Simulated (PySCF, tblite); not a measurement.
# C2H11GeNSi2: geometry, infrared bands and NMR shifts

What infrared bands and NMR shifts should C2H11GeNSi2 (`[GeH3][NH]C1[SiH2]C[SiH2]1`) show?

Computed with tblite 0.8.0 and PySCF 2.14.0, with density-fitted response routines of our own, on a single molecule in the gas phase. Atoms are numbered from 0 throughout.

### 1 The starting structure

17 atoms, charge 0, multiplicity 1; geometry from: force field or distance geometry start.

Bonds of the start (Å): Ge0–N1 1.85, N1–C2 1.44, C2–Si3 1.88, Si3–C4 1.85, C4–Si5 1.85, Si5–C2 1.86, Ge0–H6 1.54, Ge0–H7 1.55, Ge0–H8 1.56, N1–H9 1.02, C2–H10 1.11, Si3–H11 1.48, Si3–H12 1.47, C4–H13 1.11, C4–H14 1.11, Si5–H15 1.46, Si5–H16 1.46.

### 2 Geometry optimisation with GFN2-xTB

The job: settings as JSON, then the geometry in Å.

```
{"job": {"kind": "relax", "xc": "GFN2-xTB", "basis": "xTB"}, "charge": 0, "multiplicity": 1}
Ge     2.417900     0.859100     0.270500
N      1.243800    -0.182500    -0.700500
C      0.244800    -0.840300     0.094900
Si    -0.789800     0.472200     0.947400
C     -2.107600     0.186900    -0.321000
Si    -1.270500    -1.381500    -0.832500
H      3.793800     0.165700     0.379700
H      2.575800     2.252500    -0.400400
H      1.881400     1.130200     1.706300
H      0.897900     0.233000    -1.568400
H      0.613900    -1.655000     0.756400
H     -1.198300     0.111700     2.321900
H     -0.131700     1.786800     0.847200
H     -2.168100     0.972300    -1.106200
H     -3.072400    -0.056700     0.175900
H     -1.962000    -2.564300    -0.317900
H     -0.975800    -1.477800    -2.263100
```

Run with:

```bash
OMP_NUM_THREADS=1 python probes_run.py task.json out
```

The driver reads the jobs from task.json and runs them one after another.

The log of the run:

```text
step      E/eV     max force
  0    -492.94958    2.324
  1    -493.16830    0.854
  2    -493.26161    0.800
  3    -493.37158    0.620
  4    -493.41789    0.531
  5    -493.44935    0.341
  6    -493.46557    0.315
  7    -493.48005    0.325
  8    -493.49753    0.330
  9    -493.51567    0.385
 10    -493.53068    0.292
 11    -493.54297    0.259
 12    -493.55445    0.285
 13    -493.56433    0.296
 14    -493.57369    0.263
 15    -493.58267    0.261
 16    -493.58968    0.230
 17    -493.59488    0.195
 18    -493.59911    0.168
 19    -493.60273    0.183
 20    -493.60619    0.165
 21    -493.60958    0.152
 22    -493.61347    0.179
 23    -493.61877    0.207
 24    -493.62524    0.225
 25    -493.63126    0.183
 26    -493.63597    0.163
 27    -493.63966    0.169
 28    -493.64307    0.192
 29    -493.64645    0.134
 30    -493.64901    0.104
 31    -493.65086    0.113
 32    -493.65272    0.134
 33    -493.65471    0.136
 34    -493.65651    0.113
 35    -493.65813    0.105
 36    -493.66004    0.152
 37    -493.66301    0.181
 38    -493.66758    0.197
 39    -493.67322    0.194
 40    -493.67813    0.128
 41    -493.68117    0.161
 42    -493.68332    0.136
 43    -493.68579    0.137
 44    -493.68876    0.133
 45    -493.69208    0.186
 46    -493.69552    0.240
 47    -493.69913    0.212
 48    -493.70347    0.271
 49    -493.70929    0.258
 50    -493.71446    0.151
 51    -493.71839    0.184
 52    -493.72166    0.208
 53    -493.72580    0.163
 54    -493.73192    0.173
 55    -493.73636    0.144
 56    -493.73914    0.173
 57    -493.74070    0.113
 58    -493.74222    0.089
 59    -493.74363    0.104
 60    -493.74541    0.103
 61    -493.74738    0.122
 62    -493.74928    0.089
 63    -493.75042    0.107
 64    -493.75094    0.066
 65    -493.75145    0.047
 66    -493.75192    0.046
 67    -493.75254    0.057
 68    -493.75370    0.095
 69    -493.75519    0.114
 70    -493.75661    0.087
 71    -493.75740    0.051
 72    -493.75775    0.041
 73    -493.75809    0.039
 74    -493.75860    0.061
 75    -493.75922    0.065
 76    -493.75975    0.054
 77    -493.76012    0.039
 78    -493.76046    0.051
 79    -493.76090    0.067
 80    -493.76162    0.099
 81    -493.76265    0.105
 82    -493.76366    0.084
 83    -493.76462    0.073
 84    -493.76562    0.077
 85    -493.76661    0.086
 86    -493.76762    0.080
 87    -493.76875    0.072
 88    -493.77018    0.112
 89    -493.77185    0.128
 90    -493.77413    0.170
 91    -493.77646    0.116
 92    -493.77876    0.114
 93    -493.78052    0.081
 94    -493.78273    0.166
 95    -493.78452    0.161
 96    -493.78663    0.165
 97    -493.78857    0.095
 98    -493.79076    0.073
 99    -493.79193    0.068
100    -493.79302    0.085
101    -493.79381    0.071
102    -493.79455    0.066
103    -493.79516    0.063
104    -493.79569    0.047
105    -493.79612    0.049
106    -493.79653    0.039
107    -493.79690    0.046
108    -493.79723    0.047
109    -493.79744    0.034
110    -493.79755    0.024
111    -493.79762    0.027
112    -493.79771    0.030
113    -493.79786    0.037
114    -493.79803    0.041
115    -493.79819    0.026
116    -493.79827    0.016
117    -493.79831    0.014
118    -493.79835    0.015
119    -493.79841    0.020
120    -493.79850    0.025
121    -493.79862    0.030
122    -493.79874    0.027
123    -493.79885    0.028
124    -493.79894    0.023
125    -493.79903    0.020
126    -493.79914    0.028
127    -493.79930    0.034
128    -493.79955    0.052
129    -493.79991    0.062
130    -493.80034    0.052
131    -493.80076    0.045
132    -493.80110    0.051
133    -493.80140    0.051
134    -493.80172    0.045
135    -493.80206    0.033
136    -493.80227    0.034
137    -493.80247    0.036
138    -493.80277    0.051
139    -493.80321    0.049
140    -493.80341    0.095
141    -493.80393    0.057
142    -493.80414    0.043
143    -493.80453    0.029
144    -493.80465    0.028
145    -493.80495    0.030
146    -493.80514    0.030
147    -493.80529    0.034
148    -493.80539    0.024
149    -493.80548    0.018
150    -493.80556    0.019
151    -493.80569    0.026
152    -493.80585    0.031
153    -493.80601    0.029
154    -493.80613    0.022
155    -493.80618    0.013
156    -493.80621    0.011
157    -493.80623    0.010
158    -493.80625    0.009
```

Along the way: (not every step is listed)

| step | energy from step 0 (eV) | largest force (eV/Å) |
| --- | --- | --- |
| 0 | 0.0000 | 2.3244 |
| 1 | -0.2187 | 0.8542 |
| 2 | -0.3120 | 0.8000 |
| 3 | -0.4220 | 0.6199 |
| 4 | -0.4683 | 0.5306 |
| 5 | -0.4998 | 0.3410 |
| 6 | -0.5160 | 0.3147 |
| 7 | -0.5305 | 0.3250 |
| 8 | -0.5479 | 0.3303 |
| 22 | -0.6639 | 0.1789 |
| 36 | -0.7105 | 0.1521 |
| 50 | -0.7649 | 0.1514 |
| 64 | -0.8014 | 0.0656 |
| 78 | -0.8109 | 0.0510 |
| 92 | -0.8292 | 0.1142 |
| 106 | -0.8469 | 0.0394 |
| 120 | -0.8489 | 0.0254 |
| 134 | -0.8521 | 0.0450 |
| 148 | -0.8558 | 0.0235 |
| 153 | -0.8564 | 0.0293 |
| 154 | -0.8565 | 0.0224 |
| 155 | -0.8566 | 0.0133 |
| 156 | -0.8566 | 0.0107 |
| 157 | -0.8567 | 0.0105 |
| 158 | -0.8567 | 0.0091 |

Close pairs (by a distance rule), those that changed most:

| bond | before (Å) | after (Å) | change (Å) |
| --- | --- | --- | --- |
| C2–Si5 | 1.857 | 1.934 | +0.076 |
| C4–Si5 | 1.850 | 1.919 | +0.069 |
| Si3–C4 | 1.851 | 1.916 | +0.065 |
| C2–Si3 | 1.876 | 1.937 | +0.061 |
| Ge0–H7 | 1.555 | 1.495 | -0.059 |
| Ge0–H6 | 1.545 | 1.495 | -0.049 |
| Ge0–N1 | 1.846 | 1.801 | -0.044 |
| Ge0–H8 | 1.557 | 1.513 | -0.044 |

The final coordinates are the input of the step that follows.

### 3 Infrared spectrum with GFN2-xTB

The job: settings as JSON, then the geometry in Å.

```
{"job": {"kind": "ir", "xc": "GFN2-xTB", "basis": "xTB"}, "charge": 0, "multiplicity": 1}
Ge     2.817253     0.575759     0.355133
N      1.324822     0.208424    -0.584280
C      0.160720    -0.410130     0.039200
Si    -1.165558     0.692744     0.919718
C     -2.479305    -0.308090    -0.051163
Si    -1.162481    -1.179251    -1.142410
H      3.258022    -0.720358     0.956912
H      3.819766     1.082165    -0.631644
H      2.687898     1.578774     1.480064
H      1.039136     0.914852    -1.248385
H      0.551705    -1.164632     0.730173
H     -1.215752     0.621798     2.380978
H     -1.071725     2.093719     0.496116
H     -3.215355     0.284416    -0.586757
H     -3.041087    -0.996065     0.575486
H     -1.237832    -2.639497    -1.204345
H     -1.077226    -0.622598    -2.494704
```

The log of the run:

```text
mode    cm-1     km/mol
  1      46.7      0.11
  2      56.7      0.11
  3     107.9      0.55
  4     152.1      0.09
  5     200.6      0.65
  6     253.9      2.95
  7     345.0      2.11
  8     423.0      5.12
  9     451.4     47.18
 10     467.9     15.51
 11     480.6      0.04
 12     521.2     44.89
 13     531.7    151.80
 14     555.4    106.81
 15     591.2      9.72
 16     616.0     78.31
 17     654.5    163.89
 18     688.8     39.12
 19     700.5    147.89
 20     706.8    244.99
 21     725.0      6.06
 22     758.8    550.81
 23     773.3    384.22
 24     779.6     37.06
 25     792.8    114.06
 26     818.1    230.18
 27     861.4    134.83
 28     927.8      2.78
 29    1043.1     19.87
 30    1082.8     56.36
 31    1096.8     41.93
 32    1172.2     63.38
 33    1355.4     26.86
 34    1467.5      2.52
 35    1880.8    310.80
 36    2006.2    350.72
 37    2064.4    421.89
 38    2222.4    168.76
 39    2239.4    619.71
 40    2250.0    408.77
 41    2253.3    250.25
 42    2897.8     51.48
 43    3008.1     39.36
 44    3021.3     20.46
 45    3397.1      6.17
```

Which atoms move in the most intense modes:

| cm⁻¹ | km/mol | atoms |
| --- | --- | --- |
| 759 | 550.8 | C4 16 %, H11 12 %, H12 11 % |
| 773 | 384.2 | H15 27 %, H16 27 %, H12 20 %, H11 19 % |
| 1881 | 310.8 | H8 93 % |
| 2006 | 350.7 | H6 47 %, H7 46 % |
| 2064 | 421.9 | H7 49 %, H6 49 % |
| 2239 | 619.7 | H16 68 %, H15 14 %, H12 13 % |
| 2250 | 408.8 | H11 87 % |
| 2253 | 250.2 | H15 80 %, H16 17 % |

### 4 Shielding tensors: PBE0/pcSseg-1

Settings changed since step 3:

```diff
@@ -1,2 +1,2 @@
-{"job": {"kind": "ir", "xc": "GFN2-xTB", "basis": "xTB"}, "charge": 0, "multiplicity": 1}
+{"job": {"kind": "nmr", "xc": "PBE0", "basis": "pcSseg-1"}, "charge": 0, "multiplicity": 1}
 Ge     2.817253     0.575759     0.355133
```

With the program's defaults for keys left out, this is: GIAO PBE0/pcSseg-1 NMR shielding, non-relativistic, gas phase.

The log of the run:

```text
coarse grid: 62912 points
cycle   1  E = -2792.5184808305  dE = -2.620e-01  |g| = 9.584e-01  |ddm| = 3.832e+00
cycle   2  E = -2792.4358087158  dE =  8.267e-02  |g| = 1.081e+00  |ddm| = 1.308e+00
cycle   3  E = -2792.6058012259  dE = -1.700e-01  |g| = 1.723e-01  |ddm| = 9.700e-01
cycle   4  E = -2792.6122762338  dE = -6.475e-03  |g| = 6.202e-02  |ddm| = 2.136e-01
cycle   5  E = -2792.6129481004  dE = -6.719e-04  |g| = 1.103e-02  |ddm| = 6.207e-02
cycle   6  E = -2792.6129776026  dE = -2.950e-05  |g| = 3.500e-03  |ddm| = 1.441e-02
cycle   7  E = -2792.6129802179  dE = -2.615e-06  |g| = 6.903e-04  |ddm| = 3.324e-03
final grid: 129392 points
cycle   8  E = -2792.6129982248  dE = -2.197e-08  |g| = 8.128e-04  |ddm| = 2.123e-03
cycle   9  E = -2792.6129981409  dE =  8.391e-08  |g| = 1.078e-03  |ddm| = 1.443e-03
cycle  10  E = -2792.6129983481  dE = -2.072e-07  |g| = 9.317e-05  |ddm| = 7.992e-04
cycle  11  E = -2792.6129983501  dE = -2.002e-09  |g| = 2.214e-05  |ddm| = 1.123e-04
cycle  12  E = -2792.6129983502  dE = -6.912e-11  |g| = 3.676e-06  |ddm| = 1.873e-05
converged SCF energy = -2792.6129983502

GIAO shielding tensors (ppm)
atom      isotropic    diamagn.    paramagn.     s11        s22        s33       span
  0 Ge    1473.761    2755.627   -1281.866   1339.218   1404.263   1677.801    338.583
  1 N      243.380     322.442     -79.062    209.799    248.185    272.157     62.357
  2 C      141.448     252.401    -110.953     94.505    143.374    186.464     91.959
  3 Si     371.898     881.570    -509.672    329.402    359.982    426.311     96.908
  4 C      199.721     258.882     -59.161    187.270    204.292    207.602     20.332
  5 Si     370.902     880.833    -509.931    330.175    353.512    429.020     98.846
  6 H       27.699      29.268      -1.569     21.038     23.436     38.623     17.585
  7 H       27.569      28.532      -0.963     20.647     22.730     39.330     18.683
  8 H       27.157      28.918      -1.761     20.139     22.888     38.445     18.307
  9 H       32.155      34.710      -2.555     21.651     34.065     40.749     19.098
 10 H       28.443      32.953      -4.510     24.791     27.962     32.577      7.787
 11 H       26.586      30.317      -3.731     22.939     25.060     31.758      8.819
 12 H       27.136      30.958      -3.822     24.162     26.299     30.947      6.785
 13 H       31.367      30.178       1.190     26.827     27.364     39.910     13.083
 14 H       31.534      30.387       1.147     27.496     27.680     39.426     11.931
 15 H       26.637      29.526      -2.889     23.182     24.586     32.144      8.962
 16 H       27.002      30.239      -3.237     24.237     25.602     31.167      6.930
```

Wall time 28 s (1 thread of AMD EPYC 7R43, shared host); peak memory 1 GiB.

The references, computed at this level on geometries of the same kind, shield at (ppm): 1H TMS 31.72, 13C TMS 186.9, 29Si TMS 349.2, 15N NH3 267.7, 73Ge GeMe4 1331. Their shielding less the atom's gives the shift. The references are single molecules in the gas phase, so shifts against H2O, NH3, PH3, H3PO4 or CFCl3 are not on the usual liquid scales and can be off by tens of ppm. Atoms listed in one row are averaged.

| atoms | environment | σ (ppm) | δ (ppm) |
| --- | --- | --- | --- |
| C2 | sp3 CH bonded to N and 2 Si | 141.4 | 45.5 |
| C4 | sp3 CH2 bonded to 2 Si | 199.7 | -12.8 |
| H11, H15 | hydrogen on a silicon bonded to 2 C, in a 4-membered ring | 26.61 | 5.11 |
| H12, H16 | hydrogen on a silicon bonded to 2 C, in a 4-membered ring | 27.07 | 4.65 |
| H6, H7, H8 | hydrogen on a germanium bonded to N | 27.48 | 4.24 |
| H10 | hydrogen on an sp3 CH bonded to N and 2 Si | 28.44 | 3.27 |
| H13 | hydrogen on an sp3 CH2 bonded to 2 Si | 31.37 | 0.35 |
| H14 | hydrogen on an sp3 CH2 bonded to 2 Si | 31.53 | 0.18 |
| H9 | hydrogen on a nitrogen bonded to C, Ge | 32.16 | -0.44 |
| Ge0 | germanium bonded to N, 3 H | 1474 | -143 |
| N1 | nitrogen bonded to C, Ge, H | 243.4 | 24.3 |
| Si3, Si5 | silicon bonded to 2 C, 2 H, in a 4-membered ring | 371.4 | -22.2 |

Charges from the same density, by scheme (e):

| atoms | Mulliken | IAO | Hirshfeld | ESP fit |
| --- | --- | --- | --- | --- |
| Ge0 | 0.43 | 0.62 | 0.34 | 0.40 |
| N1 | -0.68 | -0.63 | -0.25 | -0.75 |
| C2 | -0.53 | -0.52 | -0.15 | -0.07 |
| Si3, Si5 | 0.67 | 0.73 | 0.33 | 0.45 |
| C4 | -0.83 | -0.83 | -0.26 | -0.62 |

Mayer bond orders: Ge0–N1 0.92, N1–C2 0.91, C2–Si3 0.88, Si3–C4 0.91, C4–Si5 0.91, Si5–C2 0.87.

Ring of atoms C2, Si3, C4, Si5: NICS(0) -1.1, NICS(1) -1.7, NICS(1)zz 3.7 ppm (means of both faces; NICS(1) differs between them: -2.9 and -0.5).

### 5 Outcome

| quantity | value |
| --- | --- |
| strongest single infrared mode (GFN2-xTB) | 2239 cm⁻¹, 620 km/mol |
| zero-point energy (GFN2-xTB) | 70.7 kcal/mol |
| 13C shifts against TMS (PBE0/pcSseg-1) | 45.5, -12.8 ppm |
| 1H shifts against TMS (PBE0/pcSseg-1, means over atoms taken as alike) | 5.11, 4.65, 4.24, 3.27, 0.35, 0.18, -0.44 ppm |
| 73Ge shifts against GeMe4 (PBE0/pcSseg-1) | -143 ppm |
| 15N shifts against NH3 (PBE0/pcSseg-1) | 24.3 ppm |
| 29Si shifts against TMS (PBE0/pcSseg-1, means over atoms taken as alike) | -22.2 ppm |

In words: The optimisation took 158 steps and gained 0.857 eV; among the close pairs (by a distance rule), C2–Si5 changed most, from 1.857 to 1.934 Å. No mode is imaginary among the 45: a minimum at this level. The strongest single mode, at 2239 cm⁻¹, moves mainly H16. GFN2-xTB is a fitted tight-binding method: band positions and strengths are rough. Its intensities can rank the bands wrongly. At PBE0/pcSseg-1: The largest span, 339 ppm, is at Ge0, where the paramagnetic term is -1282 ppm. Spin-orbit coupling is left out, which matters for shieldings and couplings at and beside the heavy atoms.
